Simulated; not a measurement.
**CH2NSn (SMILES N#[C][SnH2]): UBHLYP/def2-SVPD (core potential)**

What is the electronic atomisation energy of CH2NSn at UBHLYP/def2-SVPD (core potential)? 

The calculation is run with an electronic-structure code.

60 further runs of the same task are left out: 60 set aside as unsound or not needed. Runs told in other sessions of the task aren't counted.

## 1. The system as given

CH2NSn: 5 atoms, total charge 0, spin state doublet. As SMILES, `N#[C][SnH2]`. The shape is that of a PBE0-D4/def2-TZVP optimisation.

Bond lengths: N1–C2 1.154 Å, C2–Sn3 2.115 Å, Sn3–H4 1.710 Å, Sn3–H5 1.710 Å. Angles: N1–C2–Sn3 175.8°, C2–Sn3–H4 105.7°, C2–Sn3–H5 105.7°, H4–Sn3–H5 113.6°.

## 2. A single-point energy at UBHLYP/def2-SVPD (core potential)

File job.yaml:

```yaml
crystal:
  periodic: [false, false, false]
  atoms:
    - {symbol: "N", position_ang: [0.833800, -1.535700, 1.665600]}
    - {symbol: C, position_ang: [0.506000, -0.851500, 0.796000]}
    - {symbol: Sn, position_ang: [0.009600, 0.331100, -0.886300]}
    - {symbol: H, position_ang: [-1.648500, 0.038200, -1.184000]}
    - {symbol: H, position_ang: [0.349000, 1.944400, -0.432600]}
basis:
  gaussian: {orbitals: def2-SVPD}
magnetization: {spin_polarized: true, initial_magnetization: 1}
hamiltonian: {xc: {name: BHLYP}}
accuracy: high
output: {orbitals: {seedname: orbitals}}
```

On the command line:

```bash
dft run job.yaml --threads 1 --pin off --max-ram 3480MiB --events-out events.jsonl --progress --plain --runs-dir runs
```

Standard output:

```text
Warning: RAYON_NUM_THREADS=1 ignored (pool sized by the plan → 1); use --threads N
Functional definition: BHLYP
  name "BHLYP"
  parameter a = 0.5
  exchange = (1 - a)*b88_x + a*exact_x
  correlation = lyp_c
1938 factors; integrals over basis functions are off by at most 2.8e-9 eV
mean field evaluation 1: about -8379.7224 eV, gradient 2.6e1 eV
mean field evaluation 2: about -8376.0127 eV, gradient 3.8e1 eV
mean field evaluation 4: about -8383.4357 eV, gradient 2.5e0 eV
mean field evaluation 8: about -8383.5250 eV, gradient 7.8e-2 eV
mean field evaluation 16: about -8383.5251 eV, gradient 3.1e-4 eV
mean field -8383.52511173 eV, -308.0888652988 hartree, gradient 7.3e-8 eV, S^2 0.753585; 0 other end points of the search recorded, 0 dependent functions left out
reference -8383.52513785 eV, -308.0888662584 hartree; 19, 18 occupied and 69, 70 virtual orbitals, 1938 factors
Total energy: -8383.52513785 eV, -308.0888662584 hartree
```

Run time: 11 s. Hardware: 1 thread of Arm Neoverse V2, shared host; peak memory 0.38 GiB.

## 3. The C atom at the same level

File job.yaml:

```yaml
crystal:
  periodic: [false, false, false]
  atoms:
    - {symbol: C, position_ang: [0.000000, 0.000000, 0.000000]}
basis:
  gaussian:
    orbitals: def2-SVPD
magnetization:
  spin_polarized: true
  initial_magnetization: 2
hamiltonian:
  xc: {name: BHLYP}
accuracy: high
```

Run the same way, it converges to -37.80276 Eh (log not shown).

## 4. The H atom at the same level

File in.yaml:

```yaml
crystal:
  periodic: [false, false, false]
  atoms:
    - symbol: H
      position_ang: [0.000000, 0.000000, 0.000000]
basis:
  gaussian: {orbitals: def2-SVPD}
magnetization: {spin_polarized: true, initial_magnetization: 1}
hamiltonian: {xc: {name: BHLYP}}
accuracy: high
```

Run the same way, it converges to -0.49784 Eh (log not shown).

## 5. The N atom

File job.yaml:

```yaml
crystal:
  periodic: [false, false, false]
  atoms:
    - {symbol: "N", position_ang: [0.000000, 0.000000, 0.000000]}
basis:
  gaussian:
    orbitals: def2-SVPD
hamiltonian:
  xc: {name: BHLYP}
magnetization:
  spin_polarized: true
  initial_magnetization: 3
accuracy: high
```

Run the same way, it converges to -54.52585 Eh (log not shown).

## 6. The Sn atom at the same level

File run.yaml:

```yaml
crystal:
  periodic: [false, false, false]
  atoms:
    - {symbol: Sn, position_ang: [0.000000, 0.000000, 0.000000]}
basis:
  gaussian:
    orbitals: def2-SVPD
accuracy: high
magnetization:
  spin_polarized: true
  initial_magnetization: 2
hamiltonian:
  xc: {name: BHLYP}
```

Run the same way, it converges to -214.18418 Eh (log not shown).

## 7. What came out

At UBHLYP/def2-SVPD (core potential):

| quantity | value |
| --- | --- |
| molecule: total energy | -308.08887 Eh |
| molecule: HOMO energy (highest over α and β) | -7.93 eV |
| molecule: LUMO energy (lowest over α and β) | -3.25 eV |
| molecule: ⟨S²⟩ | 0.754 |
| C atom: total energy | -37.80276 Eh |
| C atom: ⟨S²⟩ | 2.005 |
| H atom: total energy | -0.49784 Eh |
| H atom: ⟨S²⟩ | 0.750 |
| N atom: total energy | -54.52585 Eh |
| N atom: ⟨S²⟩ | 3.755 |
| Sn atom: total energy | -214.18418 Eh |
| Sn atom: ⟨S²⟩ | 2.004 |
| electronic atomisation energy | 15.793 eV |

**Reading.** Taking the molecule apart into free atoms costs 15.79 eV (364 kcal/mol), before zero-point energy and without spin-orbit coupling.
